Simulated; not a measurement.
# Sb2MoC3: a trial structure relaxed, part 4 of 4

The task: take a trial cell of Sb2MoC3 to zero force and stress, then test the end with a random kick.

DFT PBE, scalar-relativistic, plane waves, PAW.

### Step 7. Kick test: the unmoved cell on a coarse mesh

File input.yaml:

```yaml
crystal:
  lattice:
    - [5.8593775984, 0.0, 0.0]
    - [-2.9296887992, 5.0743698505, 0.0]
    - [0.0, 0.0, 6.1128755731]
  atoms:
    - { symbol: Sb, position: [0.3333333333, 0.6666666667, 0.0] }
    - { symbol: Sb, position: [0.3333333333, 0.6666666667, 0.5] }
    - { symbol: Sb, position: [0.6666666667, 0.3333333333, 0.0] }
    - { symbol: Sb, position: [0.6666666667, 0.3333333333, 0.5] }
    - { symbol: Mo, position: [0.0, 0.0, 0.0], spin: 2.55 }
    - { symbol: Mo, position: [0.0, 0.0, 0.5], spin: 2.55 }
    - { symbol: C, position: [0.5, 0.0, 0.25], spin: -0.14 }
    - { symbol: C, position: [0.5, 0.0, 0.75], spin: -0.14 }
    - { symbol: C, position: [0.5, 0.5, 0.25], spin: -0.14 }
    - { symbol: C, position: [0.5, 0.5, 0.75], spin: -0.14 }
    - { symbol: C, position: [1.0, 0.5, 0.25], spin: -0.14 }
    - { symbol: C, position: [1.0, 0.5, 0.75], spin: -0.14 }
basis:
  ecutwfc: 420
kpoints:
  mp_grid: { grid: [6, 6, 4] }
hamiltonian:
  xc: pbe
scf:
  occupations: { method: gaussian, width: 0.2 }
  lower_state_search: "off"
output:
  forces: true
  stress: true
  eigenvalues: true
  populations: true
magnetization:
  spin_polarized: true
```

Command:

```
$ dft run input.yaml --threads 1 --pin off --max-ram 2048MiB --backend cpu --events-out ev --progress --plain --runs-dir out
```

The program printed:

```text
Warning: RAYON_NUM_THREADS=1 ignored (pool sized by the plan → 1); use --threads N
Engine: dft, aarch64-unknown-linux-gnu
Pseudopotentials: kind: paw
Pseudopotential: Sb, paw, valence charge 15, recommended cutoff 420 eV (normal), Sb.paw
Pseudopotential: Mo, paw, valence charge 14, recommended cutoff 420 eV (normal), Mo.paw
Pseudopotential: C, paw, valence charge 4, recommended cutoff 420 eV (normal), C.paw
Functional definition: PBE
  parameter kappa = 0.804
  parameter beta = 0.06672455060314922
  exchange = pbe_x(kappa = kappa, mu = beta*pi^2/3)
  correlation = pbe_c(beta = beta)
Crystal: 12 atoms, lattice volume = 181.752 Å³
Basis set: ecut = 420 eV, 3501 PW (Γ), exchange–correlation on 80×80×90 points (8 copies of the dense FFT grid, shifted against one another)
Bands: 71, of which v1, the nominal top of the filled ones, is band 56 counted from 1 (55 counted from 0)
Symmetry: 48 space group operations
Space group: P6/mmm (ITA 191), of the structure as read, at distance tolerance 5.7e-5 Å
Magnetic group: BNS 191.233 (UNI 1463), of the structure as read, at distance tolerance 5.7e-5 Å
k-points: 21 of 144
Non-local potential: Sb, projectors of the file, l = 0: 2, l = 1: 2, l = 2: 2, l = 3: 2
Non-local potential: Mo, projectors of the file, l = 0: 3, l = 1: 2, l = 2: 2, l = 3: 1
Non-local potential: C, projectors of the file, l = 0: 2, l = 1: 2, l = 2: 1
PAW form: soft (Blöchl's): semilocal exchange-correlation on the pseudo side does not see the compensation charge
PAW one-centre angular grid: Sb, 590 points (default); XC on 64 Gauss nodes
PAW one-centre angular grid: Mo, 590 points (default); XC on 64 Gauss nodes
PAW one-centre angular grid: C, 110 points (default); XC on 64 Gauss nodes
Initial density: superposition of atomic densities (chi_scale 0.1, normalization cell)
Starting moments: Σ|m| = 5.94 μB on 8 of 12 sites
Initial wavefunctions: pseudopotential atomic-orbital guess
Functional: x = pbe(κ = 0.804, μ = 0.2195149727645171), c = pbe(β = 0.06672455060314922)
SCF iter   1: F=—  HF=-37340.051899 eV  |F-HF|=—  |Δ(HF+E_count)|=         —  Δρ=1.14e-1 (↑1.14e-1 ↓6.74e-2)  dr2=1.29e2  dr2_m=3.12e0  M=2.266 μB ∫|m|=2.807 μB  β_m=0.30  ethr=3.10e-3  ⟨swp⟩=5.8  Hψ=10652  notcnv=0
preconditioner: auto → Kerker (q_TF=auto, 2.517 Å⁻¹)  [metal: Δε(μ)=0.016 eV  Ē_g=8.399 eV  σ=0.200 eV  W_gap=0.05  n_scr=58 (ndim 8)  ℏωp=20.6 eV  f_vac=0.000  D(μ)=6.93/eV (n_scr^D=58)]
spin=Collinear: Kerker preconditioning applied to the charge; magnetization (m = ρ↑ − ρ↓) channel mixes plain (no charge-response kernel on spin).
SCF iter   2: F=—  HF=-37326.738730 eV  |F-HF|=—  |Δ(HF+E_count)|=    1.33e1  Δρ=3.03e-2 (↑2.91e-2 ↓3.03e-2)  dr2=5.69e0  dr2_m=4.99e-1  M=3.664 μB ∫|m|=4.894 μB  β_m=0.30  ethr=3.10e-3  ⟨swp⟩=3.1  Hψ=6520  notcnv=0  defer=169
SCF iter   3: F=—  HF=-37326.215844 eV  |F-HF|=—  |Δ(HF+E_count)|=   5.23e-1  Δρ=2.18e-2 (↑1.74e-2 ↓2.18e-2)  dr2=1.81e0  dr2_m=2.30e-1  M=3.968 μB ∫|m|=5.099 μB  β_m=0.30  ethr=3.10e-3  ⟨swp⟩=2.1  Hψ=3866  notcnv=0  defer=166
SCF iter   4: F=—  HF=-37326.344657 eV  |F-HF|=—  |Δ(HF+E_count)|=   1.29e-1  Δρ=2.30e-2 (↑2.30e-2 ↓1.31e-2)  dr2=4.84e0  dr2_m=2.05e-1  M=3.651 μB ∫|m|=4.912 μB  β_m=0.30  ethr=1.62e-3  ⟨swp⟩=2.2  Hψ=5476  notcnv=0  defer=161
SCF iter   5: F=—  HF=-37326.087784 eV  |F-HF|=—  |Δ(HF+E_count)|=   2.57e-1  Δρ=9.09e-3 (↑9.09e-3 ↓7.03e-3)  dr2=1.51e-1  dr2_m=8.22e-2  M=3.912 μB ∫|m|=5.128 μB  β_m=0.30  ethr=1.62e-3  ⟨swp⟩=1.5  Hψ=3587  notcnv=0  defer=153
SCF iter   6: F=—  HF=-37326.107389 eV  |F-HF|=—  |Δ(HF+E_count)|=   1.96e-2  Δρ=5.51e-3 (↑5.15e-3 ↓5.51e-3)  dr2=5.16e-2  dr2_m=4.31e-2  M=4.068 μB ∫|m|=5.318 μB  β_m=1.00  ethr=1.34e-4  ⟨swp⟩=2.1  Hψ=4598  notcnv=0  defer=147
SCF iter   7: F=—  HF=-37326.180102 eV  |F-HF|=—  |Δ(HF+E_count)|=   7.27e-2  Δρ=3.26e-3 (↑3.26e-3 ↓2.36e-3)  dr2=1.95e-2  dr2_m=1.13e-2  M=4.282 μB ∫|m|=5.725 μB  β_m=1.00  ethr=4.61e-5  ⟨swp⟩=2.0  Hψ=5212  notcnv=0  defer=147
SCF iter   8: F=—  HF=-37326.195650 eV  |F-HF|=—  |Δ(HF+E_count)|=   1.55e-2  Δρ=2.16e-3 (↑2.16e-3 ↓1.64e-3)  dr2=3.45e-3  dr2_m=5.51e-3  M=4.422 μB ∫|m|=6.017 μB  β_m=1.00  ethr=1.74e-5  ⟨swp⟩=2.0  Hψ=4652  notcnv=0  defer=147
SCF iter   9: F=—  HF=-37326.202528 eV  |F-HF|=—  |Δ(HF+E_count)|=   6.88e-3  Δρ=1.69e-3 (↑1.17e-3 ↓1.69e-3)  dr2=3.79e-3  dr2_m=3.20e-3  M=4.520 μB ∫|m|=6.238 μB  β_m=1.00  ethr=3.08e-6  ⟨swp⟩=2.0  Hψ=4652  notcnv=0  defer=147
SCF iter  10: F=—  HF=-37326.206766 eV  |F-HF|=—  |Δ(HF+E_count)|=   4.24e-3  Δρ=1.08e-3 (↑1.02e-3 ↓1.08e-3)  dr2=6.36e-4  dr2_m=1.60e-3  M=4.593 μB ∫|m|=6.391 μB  β_m=1.00  ethr=3.08e-6  ⟨swp⟩=2.0  Hψ=4492  notcnv=0  defer=147
SCF iter  11: F=—  HF=-37326.209947 eV  |F-HF|=—  |Δ(HF+E_count)|=   3.18e-3  Δρ=9.77e-4 (↑9.77e-4 ↓9.18e-4)  dr2=9.50e-4  dr2_m=1.29e-3  M=4.653 μB ∫|m|=6.519 μB  β_m=0.30  ethr=5.68e-7  ⟨swp⟩=2.0  Hψ=5154  notcnv=0  defer=147
Mixer restart at iter 11: flushing history
spin-set hold released at iteration 11 (site moments contracting): the magnetisation degrees of freedom join the quasi-Newton model from the next iteration; the mixer history was flushed
SCF iter  12: F=—  HF=-37326.211637 eV  |F-HF|=—  |Δ(HF+E_count)|=   1.69e-3  Δρ=9.52e-4 (↑9.52e-4 ↓8.49e-4)  dr2=6.49e-4  dr2_m=1.20e-3  M=4.669 μB ∫|m|=6.553 μB  β_m=0.42  ethr=5.68e-7  ⟨swp⟩=1.8  Hψ=3005  notcnv=0  defer=147
SCF iter  13: F=—  HF=-37326.214852 eV  |F-HF|=—  |Δ(HF+E_count)|=   3.21e-3  Δρ=7.46e-4 (↑5.18e-4 ↓7.46e-4)  dr2=8.88e-4  dr2_m=6.11e-4  M=4.725 μB ∫|m|=6.681 μB  β_m=0.73  ethr=5.68e-7  ⟨swp⟩=2.0  Hψ=5180  notcnv=0  defer=147
SCF iter  14: F=—  HF=-37326.216189 eV  |F-HF|=—  |Δ(HF+E_count)|=   1.34e-3  Δρ=5.18e-4 (↑5.18e-4 ↓2.31e-4)  dr2=3.74e-4  dr2_m=2.20e-4  M=4.785 μB ∫|m|=6.810 μB  β_m=0.87  ethr=5.68e-7  ⟨swp⟩=2.0  Hψ=5168  notcnv=0  defer=147
SCF iter  15: F=—  HF=-37326.216721 eV  |F-HF|=—  |Δ(HF+E_count)|=   5.32e-4  Δρ=5.65e-5 (↑5.63e-5 ↓5.65e-5)  dr2=2.08e-5  dr2_m=3.73e-6  M=4.828 μB ∫|m|=6.922 μB  β_m=0.87  ethr=3.34e-7  ⟨swp⟩=2.1  Hψ=5259  notcnv=0  defer=147
SCF iter  16: F=—  HF=-37326.216775 eV  |F-HF|=—  |Δ(HF+E_count)|=   5.42e-5  Δρ=3.68e-5 (↑1.60e-5 ↓3.68e-5)  dr2=5.73e-6  dr2_m=9.34e-7  M=4.831 μB ∫|m|=6.931 μB  β_m=0.94  ethr=1.86e-8  ⟨swp⟩=2.0  Hψ=3784  notcnv=0  defer=151
SCF iter  17: F=—  HF=-37326.216778 eV  |F-HF|=—  |Δ(HF+E_count)|=   2.59e-6  Δρ=9.29e-6 (↑9.29e-6 ↓7.28e-6)  dr2=3.44e-7  dr2_m=8.05e-8  M=4.833 μB ∫|m|=6.939 μB  β_m=0.97  ethr=5.11e-9  ⟨swp⟩=2.0  Hψ=4514  notcnv=0  defer=151
SCF iter  18: F=-37326.216778 eV  HF=-37326.216778 eV  |F-HF|=1.40e-9  |Δ(HF+E_count)|=   1.08e-7  Δρ=2.07e-6 (↑1.37e-6 ↓2.07e-6)  dr2=8.68e-9  dr2_m=3.72e-9  M=4.833 μB ∫|m|=6.941 μB  ethr=8.93e-11  ⟨swp⟩=10.0  Hψ=13258  notcnv=0
SCF 1 converged in 18 iterations: F = -37326.216778 eV  dr2 = 8.68e-9
SCF converged after 18 iterations
Magnetization: 4.8332 μB (58.4166 up, 53.5834 down)
Absolute magnetization: 6.9429 μB (∫|ρ↑−ρ↓|, with the PAW one-centre terms)
Spin contamination: 0.7795 ħ² per cell (⟨S²⟩ above its minimum at these occupations)
Per-site moments (μB) at R_I (Å): [(-0.0031714421709549954, 0.9403261615394948), (-0.0031714421709551385, 0.9403261615394948), (-0.0031714421709549668, 0.9403261615394948), (-0.003171442170955074, 0.940326161539495), (2.427338230040559, 1.2607805869518751), (2.427338230040559, 1.2607805869518751), (-0.130213918851735, 0.9403261615394948), (-0.13021391885173492, 0.9403261615394948), (-0.13021391885173475, 0.9403261615394952), (-0.13021391885173456, 0.940326161539495), (-0.1302139188517349, 0.940326161539495), (-0.1302139188517349, 0.9403261615394948)]
Free energy (F): -37326.216778 eV
Harris-Foulkes:  -37326.216778 eV  (|F-HF|=1.40e-9)
Internal energy: -37326.090917 eV  (E = F + TS)
E sigma→0 (E₀):  -37326.153847 eV
Entropy (-TS):   -0.125861 eV (-10.488 meV/atom)
Fermi energy:    12.771672 eV
--- Per-component energies (eV) ---
  E_band       = -710.358782
  E_kinetic    = 2213.417444
  E_local      = -8299.419935  (includes V_loc(G=0)·N_el)
  E_nonlocal   = 1924.357268
  E_hartree    = 3481.108068
  E_xc         = -1197.691245
  E_vxc        = -1185.749142  (∫ρ·V_xc dr)
  E_paw        = -25310.686185  (= ΣΔE_a)
  E_vpaw       = -2325.180531  (= ΣTr[D̂ρ^β])
  E_aug_tail   = 0.000084  (compensation charges beyond the density's cutoff)
  E_ewald      = -10137.176415
  E_smearing   = -0.125861  (= −TS)
  E_closure    = -0.000000  (closes the sum)
  Σ components = -37326.216778   (vs F -37326.216778, Δ=0.00e0)
--- Forces (eV/Å), atoms counted from 1 ---
  atom   1  Sb    -0.00000000    -0.00000000    -0.00000000
  atom   2  Sb    -0.00000000    -0.00000000    -0.00000000
  atom   3  Sb    -0.00000000     0.00000000    -0.00000000
  atom   4  Sb    -0.00000000     0.00000000    -0.00000000
  atom   5  Mo     0.00000000     0.00000000     0.00000000
  atom   6  Mo     0.00000000     0.00000000     0.00000000
  atom   7  C      0.00000000     0.00000000     0.00000000
  atom   8  C      0.00000000    -0.00000000     0.00000000
  atom   9  C      0.00000000     0.00000000     0.00000000
  atom  10  C      0.00000000     0.00000000     0.00000000
  atom  11  C      0.00000000     0.00000000     0.00000000
  atom  12  C      0.00000000    -0.00000000     0.00000000
  max |Σ_I F_I| component: 3.12e-17 eV/Å
--- Stress (GPa, compression-positive) ---
        0.273192      -0.000000      -0.000000
        0.000000       0.273192      -0.000000
       -0.000000      -0.000000       0.606839
  P = ⅓ Tr σ = 0.3844 GPa (3.844 kbar)
--- Band table (eV; the first three rows and the last of 42) ---
  k-point 0 ↑: bands = ["-49.0049", "-48.9774", "-23.2232", "-23.2232", "-23.1918", "-23.1918", "-23.1628", "-22.8519", "-16.7715", "-16.7484", "-16.7109", "-16.7109", "-16.6799", "-16.6799", "-16.6772", "-16.6772", "-16.6672", "-16.6672", "-16.6431", "-16.6431", "-16.6333", "-16.6333", "-16.6228", "-16.6228", "-16.5985", "-16.5985", "-16.5688", "-16.5374", "-2.8884", "0.4882", "1.1280", "1.5325", "1.6507", "1.6507", "4.1195", "4.1195", "4.8861", "5.8205", "6.6096", "6.6096", "7.4020", "7.4020", "9.2368", "9.2368", "9.7254", "10.2309", "11.4572", "11.4572", "11.9637", "12.2264", "12.2264", "12.3291", "12.3291", "12.4026", "12.4026", "12.7336", "12.8065", "12.8065", "12.8917", "12.9143", "12.9143", "12.9716", "12.9716", "13.5023", "14.0722", "14.0722", "14.4284", "15.2239", "17.3475", "17.3475", "17.6231"]
  k-point 1 ↑: bands = ["-49.0009", "-48.9815", "-23.2186", "-23.2186", "-23.1964", "-23.1964", "-23.1181", "-22.8983", "-16.7420", "-16.7177", "-16.6987", "-16.6987", "-16.6761", "-16.6761", "-16.6682", "-16.6682", "-16.6681", "-16.6681", "-16.6417", "-16.6417", "-16.6354", "-16.6354", "-16.6346", "-16.6346", "-16.6105", "-16.6105", "-16.5986", "-16.5686", "-2.6493", "-0.7512", "1.3815", "1.8703", "1.8703", "3.2109", "3.4364", "3.4459", "3.4459", "7.5995", "7.5995", "7.6257", "7.6257", "7.8200", "8.2928", "8.9416", "8.9416", "10.2994", "11.0834", "11.0834", "11.6723", "11.6723", "12.0985", "12.0985", "12.1778", "12.1778", "12.1927", "12.2997", "12.2997", "12.6670", "13.0594", "13.0594", "13.6184", "13.7286", "13.7286", "13.8174", "14.0469", "14.0719", "14.2689", "14.5071", "14.5071", "16.7225", "18.2017"]
  k-point 2 ↑: bands = ["-48.9912", "-48.9912", "-23.2075", "-23.2075", "-23.2075", "-23.2075", "-23.0091", "-23.0091", "-16.6758", "-16.6758", "-16.6758", "-16.6758", "-16.6705", "-16.6705", "-16.6635", "-16.6635", "-16.6635", "-16.6635", "-16.6434", "-16.6434", "-16.6409", "-16.6409", "-16.6409", "-16.6409", "-16.6367", "-16.6367", "-16.6367", "-16.6367", "-1.9322", "-1.9322", "2.1485", "2.1485", "2.5050", "2.5050", "2.5050", "2.5050", "5.6618", "5.6618", "8.2324", "8.2324", "8.2324", "8.2324", "9.4288", "9.4288", "9.4288", "9.4288", "10.7235", "10.7235", "11.5735", "11.5735", "11.6953", "11.6953", "11.6953", "11.6953", "12.0937", "12.0937", "12.0937", "12.0937", "12.5866", "12.5866", "13.4024", "13.4024", "13.4024", "13.4024", "13.9223", "13.9223", "15.5553", "15.5553", "16.5405", "16.5405", "16.5405"]
  k-point 20 ↓: bands = ["-47.4163", "-47.4163", "-21.4766", "-21.4766", "-21.3446", "-21.3446", "-21.3446", "-21.3446", "-16.6923", "-16.6923", "-16.6740", "-16.6740", "-16.6740", "-16.6740", "-16.6693", "-16.6693", "-16.6547", "-16.6547", "-16.6547", "-16.6547", "-16.6398", "-16.6398", "-16.6398", "-16.6398", "-16.6387", "-16.6387", "-16.6242", "-16.6242", "-0.8781", "-0.8781", "-0.8781", "-0.8781", "2.1714", "2.1714", "6.0923", "6.0923", "6.0923", "6.0923", "7.2728", "7.2728", "7.2728", "7.2728", "8.8399", "8.8399", "10.0297", "10.0297", "10.4847", "10.4847", "11.1279", "11.1279", "11.1279", "11.1279", "13.0309", "13.0309", "13.3555", "13.3555", "13.3555", "13.3555", "14.5026", "14.5026", "14.5026", "14.5026", "14.9794", "14.9794", "14.9794", "14.9794", "15.8610", "15.8610", "17.9888", "17.9888", "18.0096"]
--- Löwdin populations: 12 sites ---
  site symbol       q [e]    m [muB]
     0     Sb     13.6783     0.0027
     1     Sb     13.6783     0.0027
     2     Sb     13.6783     0.0027
     3     Sb     13.6783     0.0027
     4     Mo     13.6302     2.9499
     5     Mo     13.6302     2.9499
     6      C      4.9054    -0.1871
     7      C      4.9054    -0.1871
     8      C      4.9054    -0.1871
     9      C      4.9054    -0.1871
    10      C      4.9054    -0.1871
    11      C      4.9054    -0.1871
  spilling = 0.005301 (of n_electrons = 112.000000)
```

Run time: 72 s. Hardware: 1 thread of Arm Neoverse V1, shared host.

The SCF converged, but the job hit its time limit in the analysis after it, so its record is incomplete and it isn't used below.

The cell holds 12 atoms, 2 times the relaxed one.

### Step 8. Results

What follows sums up all 4 parts. Changes of volume or cell count from the first structure of part 1.

```
                              quantity                                                                       value
symmetry at the end (tolerance 0.05 Å)                                                space group P6/mmm (No. 191)
                     conventional cell  a = 5.859 Å, b = 5.859 Å, c = 3.056 Å, α = 90.00°, β = 90.00°, γ = 120.00°
                                volume                                                               15.15 Å³/atom
              energy over the elements                                                               +2.46 eV/atom
                       gap on the mesh                                                                none (metal)
                          total moment                                                                2.30 μB/cell
```

**Reading.** The space group P6/mmm (No. 191) is kept, and the volume per atom shrinks by 15.3 % from the first guess. With a positive formation energy it can't be a ground state. No finished test with a distortion of lower symmetry is shown, so the end may be a saddle point. Spin-orbit coupling is left out for Sb. Other magnetic orders were not searched.
